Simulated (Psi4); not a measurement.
**MP2/6-31G(d) (density fitting with cc-pvqz-jkfit, density fitting for correlation, spherical functions, sweep point 5) run of CH2Se (methaneselone)**

What is the vertical ionisation energy of CH2Se (methaneselone) at MP2/6-31G* (density fitting with cc-pvqz-jkfit, density fitting for correlation, spherical functions, sweep point 5)? 

The results are computed with Psi4 1.11.

12 further runs of the same task are left out: 2 for a known fault of the program, 8 that didn't finish, 2 set aside as unsound or not needed.

### Step 1. The structure to begin with

CH2Se has 4 atoms, charge 0, and is taken as a singlet. SMILES: `C=[Se]`. The shape is that of a PBE0-D4/def2-TZVP optimisation.

Bond lengths: C1–Se2 1.741 Å, C1–H3 1.087 Å, C1–H4 1.087 Å. Angles: Se2–C1–H3 121.8°, Se2–C1–H4 121.8°, H3–C1–H4 116.4°.

### Step 2. The energy at MP2/6-31G(d) (density fitting with cc-pvqz-jkfit, density fitting for correlation, spherical functions, sweep point 5)

job.inp reads:

```
memory 1.6 GB

molecule molecule1 {
  0 1
  C     -0.129440    -0.027430    -0.068180
  Se     1.384110     0.293380     0.729180
  H     -0.586530    -1.013730    -0.053570
  H     -0.668140     0.747780    -0.607410
  symmetry c1
}

set {
  basis 6-31G*
  puream true
  scf_type df
  num_frozen_docc 10
  df_basis_scf cc-pvqz-jkfit
}

e, wfn = energy("mp2", return_wfn=True)
print_variables()
```

Run with:

```console
psi4 job.inp job.out -n 1
```

job.out:

```text
[...]
  Running in c1 symmetry.
[...]
  Nuclear repulsion =   82.595050733865449
[...]
  Multiplicity = 1
[...]
  Nalpha       = 21
  Nbeta        = 21
[...]
    Number of basis functions: 50
[...]
   @DF-RHF iter   1: -2437.99887448169920   -2.83004e+00   3.38442e-02 ADIIS/DIIS
[...]
   @DF-RHF iter  11: -2438.52377361432764   -1.00044e-11   5.52983e-09 DIIS
[...]
    Orbital Energies [Eh]
    ---------------------
    Doubly Occupied:
       1A   -460.829659     2A    -60.666966     3A    -54.271216
       4A    -54.270617     5A    -54.269435     6A    -11.320662
       7A     -8.916436     8A     -6.649770     9A     -6.649430
      10A     -6.640849    11A     -2.620063    12A     -2.618603
      13A     -2.609071    14A     -2.608533    15A     -2.606158
      16A     -1.026241    17A     -0.799896    18A     -0.639000
      19A     -0.513206    20A     -0.388203    21A     -0.328348
[...]
  @DF-RHF Final Energy: -2438.52377361432764
   => Energetics <=
    Nuclear Repulsion Energy =             82.5950507338654489
    One-Electron Energy =               -3559.7529233106370157
    Two-Electron Energy =                1038.6340989624441136
    Total Energy =                      -2438.5237736143276379
[...]
 Multipole Moments:
 ------------------------------------------------------------------------------------
     Multipole            Electronic (a.u.)      Nuclear  (a.u.)        Total (a.u.)
 ------------------------------------------------------------------------------------
 L = 1.  Multiply by 2.5417464519 to convert [e a0] to [Debye]
 Dipole X            :          5.2572476           -5.9909817           -0.7337341
 Dipole Y            :          1.1143383           -1.2698650           -0.1555266
 Dipole Z            :          2.7696097           -3.1561600           -0.3865503
 Magnitude           :                                                    0.8437864
[...]
```

Run time: 3 s. Hardware: 1 thread of Intel Xeon at 2.70GHz, shared host; peak memory 0.21 GiB.

### Step 3. The doublet cation at the same level

calc.inp reads:

```
memory 1600 mb

molecule {
  1 2
  C     -0.129440    -0.027430    -0.068180
  Se     1.384110     0.293380     0.729180
  H     -0.586530    -1.013730    -0.053570
  H     -0.668140     0.747780    -0.607410
  units angstrom
  symmetry c1
}

set globals {
  reference               uhf
  puream                  true
  scf_type                df
  num_frozen_docc         10
  df_basis_scf            cc-pvqz-jkfit
  maxiter                 100
  soscf                   true
  soscf_start_convergence 0.001
}

energy('mp2/6-31G*')
```

Run with:

```console
psi4 -i calc.inp -o calc.out -n 1
```

calc.out:

```text
[...]
  Running in c1 symmetry.
[...]
  Nuclear repulsion =   82.595050733865449
[...]
  Multiplicity = 2
[...]
  Nalpha       = 21
  Nbeta        = 20
[...]
    Number of basis functions: 50
[...]
   @DF-UHF iter   1: -2437.77194243010763   -2.60311e+00   3.28113e-02 ADIIS/DIIS
[...]
   @DF-UHF iter  16: -2438.24419053864403   -2.72848e-12   6.70063e-09 SOSCF, nmicro=conv
[...]
   @S^2 Observed:                1.143645672E+00
[...]
    Orbital Energies [Eh]
    ---------------------
    Alpha Occupied:
       1A   -461.176794     2A    -61.011327     3A    -54.618683
       4A    -54.616537     5A    -54.613381     6A    -11.550747
       7A     -9.265397     8A     -7.002995     9A     -6.996344
      10A     -6.989975    11A     -2.961880    12A     -2.960758
      13A     -2.958748    14A     -2.956774    15A     -2.954771
      16A     -1.327549    17A     -1.083685    18A     -0.889805
      19A     -0.803746    20A     -0.713370    21A     -0.697484
    Alpha Virtual:
      22A     -0.155446    23A     -0.057766    24A      0.055781
      25A      0.065088    26A      0.101496    27A      0.164828
[...]
  @DF-UHF Final Energy: -2438.24419053864403
   => Energetics <=
    Nuclear Repulsion Energy =             82.5950507338654489
    One-Electron Energy =               -3546.3508150322541042
    Two-Electron Energy =                1025.5115737597450334
    Total Energy =                      -2438.2441905386440339
  UHF NO Occupations:
  HONO-2 :   19  A 1.9953008
  HONO-1 :   20  A 1.7890486
[...]
 Multipole Moments:
 ------------------------------------------------------------------------------------
     Multipole            Electronic (a.u.)      Nuclear  (a.u.)        Total (a.u.)
 ------------------------------------------------------------------------------------
 L = 1.  Multiply by 2.5417464519 to convert [e a0] to [Debye]
 Dipole X            :          5.0957749           -5.9909817           -0.8952069
 Dipole Y            :          1.0801115           -1.2698650           -0.1897534
 Dipole Z            :          2.6845429           -3.1561600           -0.4716171
 Magnitude           :                                                    1.0294777
[...]
```

It took 5.4 s on 1 thread of Intel Xeon at 2.70GHz, shared host; peak memory 0.21 GiB.

### Step 4. Summary of results

Level: MP2/6-31G* (density fitting with cc-pvqz-jkfit, density fitting for correlation, spherical functions, sweep point 5), 10 core orbitals frozen.

| quantity | value |
| --- | --- |
| singlet CH2Se: total energy | -2438.91020 Eh |
| singlet CH2Se: HOMO energy (Hartree–Fock orbitals) | -8.93 eV |
| singlet CH2Se: LUMO energy (Hartree–Fock orbitals) | 1.09 eV |
| singlet CH2Se: HOMO–LUMO gap (Hartree–Fock orbitals) | 10.02 eV |
| singlet CH2Se: correlation energy (10 core orbitals frozen) | -386.4 mEh |
| doublet cation: total energy | -2438.58320 Eh |
| doublet cation: HOMO energy (Hartree–Fock orbitals) (highest over α and β) | -18.47 eV |
| doublet cation: LUMO energy (Hartree–Fock orbitals) (lowest over α and β) | -6.85 eV |
| doublet cation: correlation energy (10 core orbitals frozen) | -339.0 mEh |
| doublet cation: ⟨S²⟩ of the reference determinant | 1.144 |
| vertical ionisation energy (to the doublet cation) | 8.898 eV |

What this shows: Removing an electron at fixed nuclei costs 8.90 eV (859 kJ/mol). ⟨S²⟩ (doublet cation) is 1.14 where a pure doublet has 0.75: the reference is spin-contaminated.
